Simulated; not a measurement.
# Time against size: CCSD(T), acene series in def2-svp, on 1 × GB200

The runs below are of the program on a node with four NVIDIA GB200 cards and 144 Grace (Neoverse V2) cores, one at a time and with no other job on the machine; times are wall-clock times from launch to exit. Times and memory are rounded to two significant figures, and ratios are formed from the unrounded values. A row is a single run, so small differences between rows aren't established. System services beside the runs took up to 3 cores (rounded up). Runs with a thread on every core shared the cores with them. Precision is the program's default, which can work at lower precision in parts of a run. Card memory is the largest of readings taken every 0.4 s, so short peaks can be missed, and it isn't given for runs under about 3 s. It shows what a run took, which needn't be the least that it can run in: the program holds more work at once where threads and free memory allow. The program fits or factors the two-electron integrals of a Gaussian basis by default. It has two schemes, and a run can build a set of factors by either or by both: the log gives each set's size, with a bound on the integrals' error for one scheme and none for the other.

The smallest member is C6H6 (acene series). Its input:

```yaml
crystal:
  periodic: [false, false, false]
  atoms:
    - { symbol: C, position_ang: [0.0000, 0.7050, 0.0000] }
    - { symbol: H, position_ang: [-0.9439, 1.2500, 0.0000] }
    - { symbol: C, position_ang: [0.0000, -0.7050, 0.0000] }
    - { symbol: H, position_ang: [-0.9439, -1.2500, 0.0000] }
    - { symbol: C, position_ang: [1.2211, 1.4100, 0.0000] }
    - { symbol: H, position_ang: [1.2211, 2.5000, 0.0000] }
    - { symbol: C, position_ang: [1.2211, -1.4100, 0.0000] }
    - { symbol: H, position_ang: [1.2211, -2.5000, 0.0000] }
    - { symbol: C, position_ang: [2.4422, 0.7050, 0.0000] }
    - { symbol: H, position_ang: [3.3861, 1.2500, 0.0000] }
    - { symbol: C, position_ang: [2.4422, -0.7050, 0.0000] }
    - { symbol: H, position_ang: [3.3861, -1.2500, 0.0000] }
basis:
  gaussian: { orbitals: def2-svp }
correlation: { method: ccsd_t }
```

Command, without the flags for output files and display:

```bash
dft run input.yaml --backend cuda --devices 1
```

| formula | electrons | basis functions | integral factors | SCF iterations | threads | wall time | stage clocks | of them the mean-field stage | outside them | CPU time | host memory (GiB) | fullest card (GiB) | remarks |
| --- | --- | --- | --- | --- | --- | --- | --- | --- | --- | --- | --- | --- | --- |
| C6H6 | 42 | 114 | 1188 (error up to 1.5e-3 eV) | 21 | 144 | 2.6 s | 2.0 s | 1.7 s | 0.65 s | 120 s | 0.92 |  | restricted state unstable |
| C10H8 | 68 | 180 | 1870 (error up to 1.5e-3 eV) | 23 | 144 | 3.9 s | 3.2 s | 2.3 s | 0.66 s | 3.1 min | 1.0 | 5.4 | restricted state unstable |
| C14H10 | 94 | 246 | 2556 (error up to 1.6e-3 eV) | 107 | 144 | 14 s | 13 s | 11 s | 0.73 s | 14 min | 1.2 | 13 | unrestricted follow-up |
| C22H14 | 146 | 378 | 3926 (error up to 1.6e-3 eV) | 128 | 144 | 36 s | 35 s | 17 s | 1.1 s | 19 min | 3.0 | 48 | unrestricted follow-up |

The stage clocks are the program's own, summed: the mean-field stage and the correlated steps. The mean-field stage is one clock over all work up to the reference state: integrals, SCF, tests for a lower state where a run makes them, the wait for a card to open. The correlated steps include the solver's set-up, and in some runs a step that the program's clock calls full_ci_increment. Outside lie the rest of start-up and exit.

SCF iterations count the mean-field evaluations that the program logged over all starts and steps, those after a first convergence included. Correlated methods freeze the cores.

«unrestricted follow-up»: the restricted mean field was unstable, and the run also converged an unrestricted one, which adds iterations and time; MP2 and CCSD(T) stand on the restricted one. A row without this remark may not have been tested. «restricted state unstable»: the stability test found that unrestricted orbitals would lower the mean field; the run kept the restricted one. A row without this remark may not have been tested.

Of the smallest member's 2.6 s, 0.65 s lies outside the stage clocks, so the wall time grows less with size than the clocked work: from 114 to 378 basis functions the wall time changes by a factor of 14, and the time on the stage clocks by 18. The smallest member has under 2 s on the stage clocks, so these factors are rough.

From 114 to 378 basis functions the correlated steps go from 0.21 s to 18 s, and the mean-field stage from 1.7 s to 17 s.

The time of the mean-field stage doesn't rise smoothly along this series. The rows with an unrestricted follow-up count more iterations.

In 3 of these rows the mean-field stage takes more than half of the clocked time, so the total doesn't show how the correlated steps alone grow.

Q: How long does the member with 312 basis functions take (C18H12)?

A: 22 s, in 110 SCF iterations, with 1.9 GiB of host memory and 28 GiB on the fullest card. The mean-field stage takes 15 s, the correlated steps 6.0 s, of them CCSD cycles 0.80 s and (T) 3.6 s, and 1.2 s in a step that the program's clock calls full_ci_increment. Remarks: unrestricted follow-up.
